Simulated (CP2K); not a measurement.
# C4H10Zn (diethylzinc (DEZ)) at PBE/DZVP-MOLOPT-SR-GTH (core potential)

Aim: the energy change on altering one bond length of C4H10Zn (diethylzinc (DEZ)) at PBE/DZVP-MOLOPT-SR-GTH (core potential), from 2 runs. 

The calculation is run with CP2K 2026.2.

## Step 1: The system as given

C4H10Zn: 15 atoms, total charge 0, spin state singlet. As SMILES, `CC[Zn]CC`. The shape is that of a PBE0-D4/def2-TZVP optimisation.

Bond lengths: C1–C2 1.529 Å, C2–Zn3 1.958 Å, Zn3–C4 1.958 Å, C4–C5 1.529 Å, C1–H6 1.094 Å, C1–H7 1.096 Å, C1–H8 1.094 Å, C2–H9 1.096 Å, C2–H10 1.096 Å, C4–H11 1.096 Å, C4–H12 1.096 Å, C5–H13 1.094 Å, C5–H14 1.096 Å, C5–H15 1.094 Å. Some angles: C1–C2–Zn3 115.4°, C2–Zn3–C4 179.9°, Zn3–C4–C5 115.4°, C1–C2–H9 109.9°, C1–C2–H10 109.9°, Zn3–C2–H9 107.9°, Zn3–C2–H10 107.9°, C2–C1–H6 112.0°, C2–C1–H7 112.0°, C2–C1–H8 112.0°.

## Step 2: A single-point energy at PBE/DZVP-MOLOPT-SR-GTH (core potential)

The input, qs.inp:

```
&GLOBAL
   PROJECT_NAME qs
   RUN_TYPE ENERGY
   PRINT_LEVEL MEDIUM
&END

&FORCE_EVAL
   METHOD QS
   &DFT
      BASIS_SET_FILE_NAME BASIS_MOLOPT
      POTENTIAL_FILE_NAME GTH_POTENTIALS
      CHARGE 0
      MULTIPLICITY 1
      ! Quickstep
      &QS
         METHOD GPW
         EPS_DEFAULT 1.0E-10
      &END
      &MGRID
         CUTOFF 400
         REL_CUTOFF 50
         NGRIDS 4
      &END
      &POISSON
         PERIODIC NONE
         POISSON_SOLVER MULTIPOLE
      &END
      ! self-consistent field
      &SCF
         SCF_GUESS ATOMIC
         EPS_SCF 1.0E-06
         MAX_SCF 100
         ADDED_MOS 5
         &DIAGONALIZATION
            ALGORITHM STANDARD
         &END
         &MIXING
            METHOD BROYDEN_MIXING
            ALPHA 0.3
            NBUFFER 8
         &END
      &END
      &XC
         &XC_FUNCTIONAL PBE
         &END
      &END
      &PRINT
         &MOMENTS
            PERIODIC F
            REFERENCE COM
            MAX_MOMENT 1
         &END
         &MO ON
            ENERGIES T
            OCCUPATION_NUMBERS T
            NDIGITS 6
            &EACH
               QS_SCF 0
            &END
            ADD_LAST NUMERIC
         &END
         &HIRSHFELD OFF
         &END
      &END
   &END
   ! structure
   &SUBSYS
      ! vacuum box
      &CELL
         ABC [angstrom] 11.2 12.2 12.6
         PERIODIC NONE
      &END
      &COORD
         C      0.235270     1.980200     1.807360
         C      1.039000     0.686130     1.679060
         Zn     0.521310    -0.479880     0.193880
         C      0.000380    -1.642790    -1.292580
         C     -1.157340    -1.131600    -2.150140
         H     -0.830540     1.786550     1.957870
         H      0.570280     2.589730     2.654020
         H      0.320050     2.604740     0.913570
         H      0.961770     0.105170     2.605510
         H      2.104800     0.917890     1.568710
         H     -0.247790    -2.627070    -0.878570
         H      0.885570    -1.805020    -1.918630
         H     -0.929610    -0.166540    -2.611560
         H     -1.402420    -1.823120    -2.963990
         H     -2.070730    -0.994400    -1.564490
      &END
      &TOPOLOGY
         &CENTER_COORDINATES
         &END
      &END
      &KIND C
         BASIS_SET DZVP-MOLOPT-SR-GTH-q4
         POTENTIAL GTH-PBE-q4
      &END
      &KIND Zn
         BASIS_SET DZVP-MOLOPT-SR-GTH-q12
         POTENTIAL GTH-PBE-q12
      &END
      &KIND H
         BASIS_SET DZVP-MOLOPT-SR-GTH-q1
         POTENTIAL GTH-PBE-q1
      &END
   &END
&END
```

Launch:

```
$ OMP_NUM_THREADS=1 cp2k.psmp qs.inp > qs.out
```

Log:

```text
CP2K| version string:                                       CP2K version 2026.2
[...]
 GLOBAL| Method name                                                        CP2K
[...]
 GLOBAL| Run type                                                         ENERGY
[...]
 DFT| Spin restricted Kohn-Sham (RKS) calculation                            RKS
 DFT| Multiplicity                                                             1
[...]
 DFT| Charge                                                                   0
[...]
 FUNCTIONAL| PBE:
 QS| Method:                                                                 GPW
[...]
 QS| Density cutoff [a.u.]:                                                200.0
[...]
 QS| Relative density cutoff [a.u.]:                                        25.0
[...]
                             - Atoms:                                         15
[...]
                             - Spherical basis functions:                    127
[...]
 Number of electrons:                                                         38
[...]
     1 NoMix/Diag. 0.30E+00    2.3     1.27513052       -87.6382776061 -8.76E+01
[...]
    19 Broy./Diag. 0.30E+00    3.0     0.00000038       -89.1839807033  4.32E-07
  *** SCF run converged in    19 steps ***
[...]
  Overlap energy of the core charge distribution:               0.00000278388271
  Self energy of the core charge distribution:               -147.09506544367329
  Core Hamiltonian energy:                                     47.14515686767730
  Hartree energy:                                              30.32583607734717
  Exchange-correlation energy:                                -19.55991098852113
  Total energy:                                               -89.18398070328723
[...]
                     Mulliken Population Analysis
 #  Atom  Element  Kind  Atomic population                           Net charge
       1     C        1          4.297226                             -0.297226
       2     C        1          4.240635                             -0.240635
       3     Zn       2         11.687932                              0.312068
       4     C        1          4.240633                             -0.240633
       5     C        1          4.297169                             -0.297169
       6     H        3          0.921547                              0.078453
       7     H        3          0.917788                              0.082212
       8     H        3          0.921522                              0.078478
       9     H        3          0.928662                              0.071338
      10     H        3          0.928697                              0.071303
      11     H        3          0.928627                              0.071373
      12     H        3          0.928685                              0.071315
[...]
  Dipole moment [Debye]
    X=  0.9297810E-01 Y= -0.8877214E-01 Z=  0.3664950E-01  Total=      0.1336735
 ENERGY| Total FORCE_EVAL ( QS ) energy [hartree]            -89.183980703287233
[...]
```

Run time: 58 s. Hardware: 1 thread of Arm Neoverse V1, shared host; peak memory 2.3 GiB.

## Step 3: The distorted shape

The input, qs.inp:

```
&global
   project qs
   run_type ENERGY
   print_level MEDIUM
&end global

&force_eval
   method QS
   &dft
      basis_set_file_name BASIS_MOLOPT
      potential_file_name GTH_POTENTIALS
      &qs
         method GPW
         eps_default 1.0E-10
      &end qs
      &mgrid
         cutoff 400
         rel_cutoff 50
         ngrids 4
      &end mgrid
      &poisson
         periodic NONE
         poisson_solver MULTIPOLE
      &end poisson
      &scf
         scf_guess ATOMIC
         eps_scf 1.0E-06
         max_scf 30
         &ot
            minimizer DIIS
            preconditioner FULL_ALL
         &end ot
         &outer_scf
            eps_scf 1.0E-06
            max_scf 8
         &end outer_scf
      &end scf
      &xc
         &xc_functional PBE
         &end xc_functional
      &end xc
      &print
         &moments
            periodic F
            reference COM
            max_moment 1
         &end moments
         &mo_cubes
            nlumo 1
            nhomo -1
            write_cube F
         &end mo_cubes
         &hirshfeld OFF
         &end hirshfeld
      &end print
   &end dft
   &subsys
      &cell
         abc 11.2 12.2 12.6
         periodic NONE
      &end cell
      &coord
         C      5.818235     8.091365     8.262345
         C      6.621965     6.797295     8.134045
         Zn     6.104275     5.631285     6.648865
         C      5.583345     4.468375     5.162405
         C      4.425625     4.979565     4.304845
         H      4.752425     7.897715     8.412855
         H      6.153245     8.700895     9.109005
         H      5.903015     8.715905     7.368555
         H      6.544735     6.216335     9.060495
         H      7.687765     7.029055     8.023695
         H      5.335175     3.484095     5.576415
         H      7.530759     4.111470     3.785098
         H      4.653355     5.944625     3.843425
         H      4.180545     4.288045     3.490995
         H      3.512235     5.116765     4.890495
      &end coord
      &kind C
         basis_set DZVP-MOLOPT-SR-GTH-q4
         potential GTH-PBE-q4
      &end kind
      &kind Zn
         basis_set DZVP-MOLOPT-SR-GTH-q12
         potential GTH-PBE-q12
      &end kind
      &kind H
         basis_set DZVP-MOLOPT-SR-GTH-q1
         potential GTH-PBE-q1
      &end kind
   &end subsys
&end force_eval
```

Launch:

```
$ OMP_NUM_THREADS=1 cp2k.psmp -i qs.inp -o qs.out
```

Log (excerpt; [...] marks lines left out):

```text
CP2K| version string:                                       CP2K version 2026.2
[...]
 GLOBAL| Method name                                                        CP2K
[...]
 GLOBAL| Run type                                                         ENERGY
[...]
 DFT| Spin restricted Kohn-Sham (RKS) calculation                            RKS
 DFT| Multiplicity                                                             1
[...]
 DFT| Charge                                                                   0
[...]
 FUNCTIONAL| PBE:
 QS| Method:                                                                 GPW
[...]
 QS| Density cutoff [a.u.]:                                                200.0
[...]
 QS| Relative density cutoff [a.u.]:                                        25.0
[...]
                             - Atoms:                                         15
[...]
                             - Spherical basis functions:                    127
[...]
 Number of electrons:                                                         38
[...]
     1 OT DIIS     0.15E+00    2.4     0.13946436       -85.5213932081 -8.55E+01
[...]
     5 OT DIIS     0.15E+00    2.5     0.00000042       -89.0003866093 -1.29E-09
  *** SCF run converged in     5 steps ***
[...]
  Overlap energy of the core charge distribution:               0.00000251969249
  Self energy of the core charge distribution:               -147.09506544367329
  Core Hamiltonian energy:                                     46.90903112647305
  Hartree energy:                                              30.58989392973071
  Exchange-correlation energy:                                -19.40424874147840
  Total energy:                                               -89.00038660925546
[...]
                     Mulliken Population Analysis
 #  Atom  Element  Kind  Atomic population                           Net charge
       1     C        1          4.296258                             -0.296258
       2     C        1          4.236484                             -0.236484
       3     Zn       2         11.874186                              0.125814
       4     C        1          4.110581                             -0.110581
[...]
  Dipole moment [Debye]
    X= -0.3085976E+00 Y= -0.3604454E-01 Z= -0.8318436E-01  Total=      0.3216385
[...]
 HOMO - LUMO gap [eV] :    2.355170
 ENERGY| Total FORCE_EVAL ( QS ) energy [hartree]            -89.000386609255457
[...]
```

Run time: 92 s. Hardware: 1 thread of Arm Neoverse V1, shared host; peak memory 1.2 GiB.

## Step 4: Summary of results

At PBE/DZVP-MOLOPT-SR-GTH (core potential):

```
                                                          quantity         value
                                         first shape: total energy  -89.18398 Eh
                                        first shape: dipole moment        0.13 D
                                          first shape: HOMO energy      -5.34 eV
                                          first shape: LUMO energy      -0.40 eV
                                        first shape: HOMO–LUMO gap       4.93 eV
                                     distorted shape: total energy  -89.00039 Eh
                                    distorted shape: dipole moment        0.32 D
                                      distorted shape: HOMO energy      -4.88 eV
                                      distorted shape: LUMO energy      -2.53 eV
                                    distorted shape: HOMO–LUMO gap       2.36 eV
energy change with the C4–H12 bond stretched from 1.096 to 2.412 Å      4.996 eV
```

In words: One bond (distorted shape) is far stretched, which a spin-restricted single reference describes badly; a broken-symmetry solution may lie lower. With the C4–H12 bond stretched from 1.096 to 2.412 Å the energy rises by 5.00 eV (482 kJ/mol). The first shape isn't relaxed at this level, so the change isn't measured from a minimum. A restricted reference can't describe the breaking bond well at this length.
